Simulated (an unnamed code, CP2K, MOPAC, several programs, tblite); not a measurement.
Energy against volume for an ordered 4-atom cell of ZnCdO2 on the zincblende lattice (P-4m2), at fixed shape and fractional coordinates, computed by several methods (PBE and r2SCAN, where shown, with plane waves in the unnamed code); the cell shown is that of r2SCAN. With free coordinates or axes held, a curve is too stiff, and on another method's shape its minimum isn't the method's own volume. The symmetry is P-4m2 (No. 115, tetragonal); a = 3.366 Å, c = 4.894 Å in the conventional setting, 13.86 Å³ an atom. Zn is surrounded by 4 O at 1.98 Å; O is surrounded by 2 Zn at 1.98 Å and 2 Cd at 2.19 Å; Cd is surrounded by 4 O at 2.19 Å. No spin polarisation and no zero-point or thermal motion; the cell was built from a prototype and may be hypothetical. Energies count from each curve's lowest point; fits are third-order Birch-Murnaghan.

```yaml
crystal:
  lattice:
    - [3.36597, 0.00000, 0.00000]
    - [0.00000, 3.36597, 0.00000]
    - [0.00000, 0.00000, 4.89350]
  atoms:
    - { symbol: Zn, position: [0.00000, 0.00000, 0.00000] }
    - { symbol: O, position: [0.00000, 0.50000, 0.21484] }
    - { symbol: Cd, position: [0.50000, 0.50000, 0.50000] }
    - { symbol: O, position: [0.50000, 0.00000, 0.78516] }
```

r2SCAN, on the shape of its own relaxed cell:
```
V (Å³/atom)  E (meV/atom)
     13.029         22.25
     13.445          5.24
     13.861          0.00
     14.276          4.72
     14.692         17.89
```
V₀ = 13.86 Å³ an atom and B₀ = 128 GPa.

GFN1-xTB (tblite), on the shape of the cell shown, as a cluster of 72 atoms at the zone centre:
```
V (Å³/atom)  E (meV/atom)
     12.197        253.91
     13.029        147.25
     13.861         74.53
     14.692         27.42
     15.524          0.00
```
The lowest point is an end point, so the minimum isn't bracketed.

PBE/SZV (CP2K), on the shape of the cell shown:
```
V (Å³/atom)  E (meV/atom)
     12.197        272.09
     13.029        120.79
     13.861         36.33
     14.692          0.00
     15.524          0.06
```
V₀ = 15.10 Å³ an atom and B₀ = 108 GPa.

PBE, on the shape of its own relaxed cell:
```
V (Å³/atom)  E (meV/atom)
     13.562         19.91
     13.995          4.73
     14.428          0.00
     14.861          4.18
     15.294         15.85
```
V₀ = 14.43 Å³ an atom and B₀ = 109 GPa.

PM7 (MOPAC), on the shape of the cell shown, as a cluster of 72 atoms at the zone centre:

| V (Å³/atom) | E (meV/atom) |
| --- | --- |
| 12.197 | 374.11 |
| 13.029 | 141.78 |
| 13.861 | 26.13 |
| 14.692 | 0.00 |
| 15.524 | 43.61 |

V₀ = 14.55 Å³ an atom and B₀ = 243 GPa.

Wall times, where recorded: PBE single point in the unnamed code (5 runs, 4 atoms), 2.2 to 2.4 s each on 2 threads; r2SCAN single point in the unnamed code (5 runs, 4 atoms), 6.1 to 7.1 s each on 2 threads. They ran on Arm Neoverse V1. Each time covers all that its run computed. The hosts were shared, and the unnamed code was a development build.
